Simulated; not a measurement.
A run of the program is set up as follows.

The input input.yaml:

```yaml
crystal:
  lattice:
    - [4.178357, 0.0, 0.0]
    - [0.0, 4.178357, 0.0]
    - [0.0, 0.0, 5.984423]
  atoms:
    - { symbol: Se, position: [0.002987, 0.50395, 0.760976] }
    - { symbol: Se, position: [0.492744, -0.004748, 0.236949] }
    - { symbol: Ti, position: [-0.001624, -0.000186, 0.003863] }
    - { symbol: Ti, position: [0.500825, 0.502985, 0.005702] }
hamiltonian:
  xc: pbesol
  pseudopotentials: { kind: paw }
kpoints:
  mp_grid: { grid: [7, 7, 5] }
scf:
  occupations: { method: fermi_dirac, width: 0.05 }
output:
  forces: true
  stress: true
  eigenvalues: true
```

Potentials or basis: built-in PAW.

The run is started by

```sh
$ dft run input.yaml --threads 2 --pin off --max-ram 5632MiB --backend cpu --events-out ev --progress --plain --runs-dir out
```

Task: What does it give for the pressure?

Result: -2.5 GPa.

Task: Predict the band gap on the k mesh.

Result: None (metal or under the smearing width).

Forces in eV/Å, atoms in the order of the input:
```
Se  -0.079 -0.123  0.543
Se   0.214  0.283  0.036
Ti  -0.143  0.144 -0.250
Ti   0.007 -0.303 -0.329
```

Caveat: the PAW data sets come from PBE, with cores solved anew for the run's functional, which leaves a small shift of forces and pressure.
